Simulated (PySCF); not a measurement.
# C2H6GeN2 (SMILES C[NH][GeH2][C]#N) at 6 levels

Aim: a comparison of 6 runs (HF/STO-3G, HF/3-21G, HF/def2-SVP, B3LYP/6-31G*, PBE/pcseg-1) of C2H6GeN2. 

The calculation is run with PySCF 2.14.0.

## (1) The system as given

The species is C2H6GeN2 (11 atoms), meant as a singlet with charge 0. As SMILES, `C[NH][GeH2][C]#N`. Geometry: a GFN2-xTB relaxation, a rough one for these elements and not checked as a minimum. This is one conformer, not always the lowest.

Bond lengths: C1–N2 1.456 Å, N2–Ge3 1.806 Å, Ge3–C4 1.918 Å, C4–N5 1.145 Å, C1–H6 1.089 Å, C1–H7 1.096 Å, C1–H8 1.091 Å, N2–H9 1.011 Å, Ge3–H10 1.497 Å, Ge3–H11 1.517 Å. Some angles: C1–N2–Ge3 122.5°, N2–Ge3–C4 104.9°, Ge3–C4–N5 179.0°, C1–N2–H9 111.0°, Ge3–N2–H9 115.8°, N2–C1–H6 108.6°, N2–C1–H7 113.3°, N2–C1–H8 109.6°, N2–Ge3–H10 106.7°, N2–Ge3–H11 118.5°.

## (2) Energy and forces at HF/STO-3G (run 1)

geometry.xyz reads:

```xyz
11
C2H6GeN2
C     -1.169970    -0.418530     0.967970
N      0.230650    -0.024650     0.922840
Ge     1.182120    -0.001240    -0.612010
C      0.201090     1.160990    -1.781190
N     -0.385530     1.839680    -2.491920
H     -1.678380     0.009330     0.104690
H     -1.315650    -1.504200     0.949860
H     -1.632640    -0.022120     1.872650
H      0.724690    -0.351450     1.741960
H      2.510420     0.606920    -0.285180
H      1.333210    -1.294730    -1.389660
```

job.py reads:

```python
# C[NH][GeH2][C]#N
from pyscf import gto, scf

mol = gto.M(
    atom='geometry.xyz',
    verbose=3,
    spin=0,
    basis='sto-3g',
    max_memory=1860,
)

mf = scf.RHF(mol)
mf.conv_tol = 1e-10
mf.kernel()
if not mf.converged:
    mf = mf.newton().run(mf.mo_coeff, mf.mo_occ)

energy = mf.e_tot
print('E(%s) = %.9f' % ('HF', energy))
grad = mf.nuc_grad_method().kernel()
dip = mf.dip_moment()
pop, q = mf.mulliken_pop()
```

Started as:

```
$ OMP_NUM_THREADS=1 python job.py
```

What it wrote:

```text
converged SCF energy = -2237.55968807398
[... 9 lines left out ...]
Dipole moment(X, Y, Z, Debye):  1.91038, -2.97720,  2.19197
[... 56 lines left out ...]
charge of   10H =     -0.12155
```

It took 3 s on 1 thread of Intel Xeon Platinum 8488C (Sapphire Rapids), shared host; peak memory 0.12 GiB.

## (3) Energy and gradient at HF/3-21G (run 2)

calc.py reads:

```python
from pyscf import gto

mol = gto.Mole()
mol.atom = '''
C     -1.169970    -0.418530     0.967970
N      0.230650    -0.024650     0.922840
Ge     1.182120    -0.001240    -0.612010
C      0.201090     1.160990    -1.781190
N     -0.385530     1.839680    -2.491920
H     -1.678380     0.009330     0.104690
H     -1.315650    -1.504200     0.949860
H     -1.632640    -0.022120     1.872650
H      0.724690    -0.351450     1.741960
H      2.510420     0.606920    -0.285180
H      1.333210    -1.294730    -1.389660
'''
mol.basis = '3-21g'
mol.max_memory = 1860
mol.verbose = 4
mol.build()

mf = mol.RHF()
mf.conv_tol = 1e-10
mf.kernel()
if not mf.converged:
    mf = mf.newton().run(mf.mo_coeff, mf.mo_occ)

energy = mf.e_tot
print('E = %.10f Eh' % energy)
grad = mf.nuc_grad_method().kernel()
mf.analyze()
```

Started as:

```
$ OMP_NUM_THREADS=1 python calc.py
```

What it wrote:

```text
PySCF version 2.14.0

[... 90 lines left out ...]
DFT Exchange-Correlation Energy =     -103.052565305696362
[... 15 lines left out ...]
MO #14  energy= -1.60834049630461  occ= 2
[... 13 lines left out ...]
MO #28  energy= -0.521361062493227 occ= 2
[... 13 lines left out ...]
MO #42  energy= 0.361490380014098  occ= 0
[... 13 lines left out ...]
MO #56  energy= 1.30573008638534   occ= 0
[... 13 lines left out ...]
MO #70  energy= 3.04040326522178   occ= 0
[... 84 lines left out ...]
Dipole moment(X, Y, Z, Debye):  1.47688, -3.26583,  2.80353
```

Wall time 3.6 s (1 thread of Intel Xeon Platinum 8488C (Sapphire Rapids), shared host); peak memory 0.14 GiB.

## (4) Energy and forces at HF/def2-SVP (run 3)

calc.py reads:

```python
# C[NH][GeH2][C]#N
from pyscf import gto

mol = gto.M(
    atom='''
C     -2.210923    -0.790907     1.829198
N      0.435865    -0.046582     1.743915
Ge     2.233883    -0.002343    -1.156531
C      0.380005     2.193953    -3.365961
N     -0.728546     3.476491    -4.709046
H     -3.171679     0.017631     0.197835
H     -2.486218    -2.842526     1.794975
H     -3.085242    -0.041801     3.538796
H      1.369466    -0.664144     3.291827
H      4.744006     1.146913    -0.538912
H      2.519402    -2.446685    -2.626077
''',
    max_memory=1860,
    unit='bohr',
    basis='def2-svp',
    verbose=4,
)

mf = mol.RHF()
mf.conv_tol = 1e-10
mf.kernel()
if not mf.converged:
    mf = mf.newton().run(mf.mo_coeff, mf.mo_occ)

e_tot = mf.e_tot
print(f'total energy: {e_tot:.8f} hartree')
grad = mf.nuc_grad_method().kernel()
mf.analyze()
```

Started as:

```
$ OMP_NUM_THREADS=1 python calc.py
```

What it wrote:

```text
PySCF version 2.14.0

[... 100 lines left out ...]
MO #8   energy= -11.2677192438269  occ= 2
[... 21 lines left out ...]
MO #30  energy= -0.474831639245775 occ= 2
[... 21 lines left out ...]
MO #52  energy= 0.664088147824988  occ= 0
[... 21 lines left out ...]
MO #74  energy= 1.36989685825515   occ= 0
[... 21 lines left out ...]
MO #96  energy= 2.4107401610748    occ= 0
[... 21 lines left out ...]
MO #118 energy= 3.76088398742252   occ= 0
[... 132 lines left out ...]
Dipole moment(X, Y, Z, Debye):  1.58545, -3.15655,  3.01410
```

Run time: 16 s. Hardware: 1 thread of Intel Xeon Platinum 8488C (Sapphire Rapids), shared host; peak memory 0.3 GiB.

Runs 4 to 5 aren't shown in full; the table further down has their settings and results.

## (5) Energy and forces at PBE/pcseg-1 (run 6)

run.py reads:

```python
from pyscf import gto, dft

system = gto.M(
    atom=[
    ('C', (-1.169970, -0.418530, 0.967970)),
    ('N', (0.230650, -0.024650, 0.922840)),
    ('Ge', (1.182120, -0.001240, -0.612010)),
    ('C', (0.201090, 1.160990, -1.781190)),
    ('N', (-0.385530, 1.839680, -2.491920)),
    ('H', (-1.678380, 0.009330, 0.104690)),
    ('H', (-1.315650, -1.504200, 0.949860)),
    ('H', (-1.632640, -0.022120, 1.872650)),
    ('H', (0.724690, -0.351450, 1.741960)),
    ('H', (2.510420, 0.606920, -0.285180)),
    ('H', (1.333210, -1.294730, -1.389660)),
],
    verbose=3,
    max_memory=1860,
    spin=0,
    basis='pcseg-1',
)

mf = dft.RKS(system, xc='pbe')
mf.grids.level = 5
mf.conv_tol = 1e-10
mf.kernel()
if not mf.converged:
    mf = mf.newton().run(mf.mo_coeff, mf.mo_occ)

energy = mf.e_tot
print('E(%s) = %.9f' % ('PBE', energy))
grad = mf.nuc_grad_method().kernel()
dip = mf.dip_moment()
pop, q = mf.mulliken_pop()
```

Started as:

```
$ OMP_NUM_THREADS=1 python run.py
```

What it wrote:

```text
converged SCF energy = -2265.48707049112
[... 9 lines left out ...]
Dipole moment(X, Y, Z, Debye):  1.38234, -2.91870,  3.05171
[... 125 lines left out ...]
charge of   10H =      0.00082
```

Run time: 56 s. Hardware: 1 thread of Intel Xeon Platinum 8488C (Sapphire Rapids), shared host; peak memory 1.1 GiB.

## (6) The series

```csv
run,level,integration grid,Cartesian functions,energy (Eh),dipole moment (D),HOMO energy (eV),LUMO energy (eV),wall time
1,HF/STO-3G,–,no,-2237.559688,4.16,-8.20,9.28,3 s
2,HF/3-21G,–,no,-2252.436072,4.55,-10.29,3.55,3.6 s
3,HF/def2-SVP,–,no,-2263.081136,4.64,-10.64,3.17,16 s
4,B3LYP/6-31G* (spherical functions),5,no,-2266.057353,4.46,-6.67,-0.41,43 s
5,B3LYP/6-31G* (Cartesian functions),5,yes,-2266.067399,4.47,-6.68,-0.43,45 s
6,PBE/pcseg-1,5,no,-2265.487070,4.44,-5.73,-1.33,56 s
```

## (7) Summary of results

| quantity | value |
| --- | --- |
| run 6: total energy | -2265.48707 Eh |
| run 6: dipole moment | 4.44 D |
| run 6: HOMO energy | -5.73 eV |
| run 6: LUMO energy | -1.33 eV |
| run 6: HOMO–LUMO gap | 4.40 eV |
| run 6: largest force on an atom | 3.377 eV/Å |

The dipole moment (its size) runs from 4.16 D (HF/STO-3G) to 4.64 D (HF/def2-SVP). The HOMO–LUMO gap runs from 4.40 eV (PBE/pcseg-1) to 17.48 eV (HF/STO-3G). The two ends differ in method and basis. Totals of different functionals can't be ranked against each other. In run 1 the basis is minimal, so the values are rough. All runs together took 2.8 min, the longest 56 s.
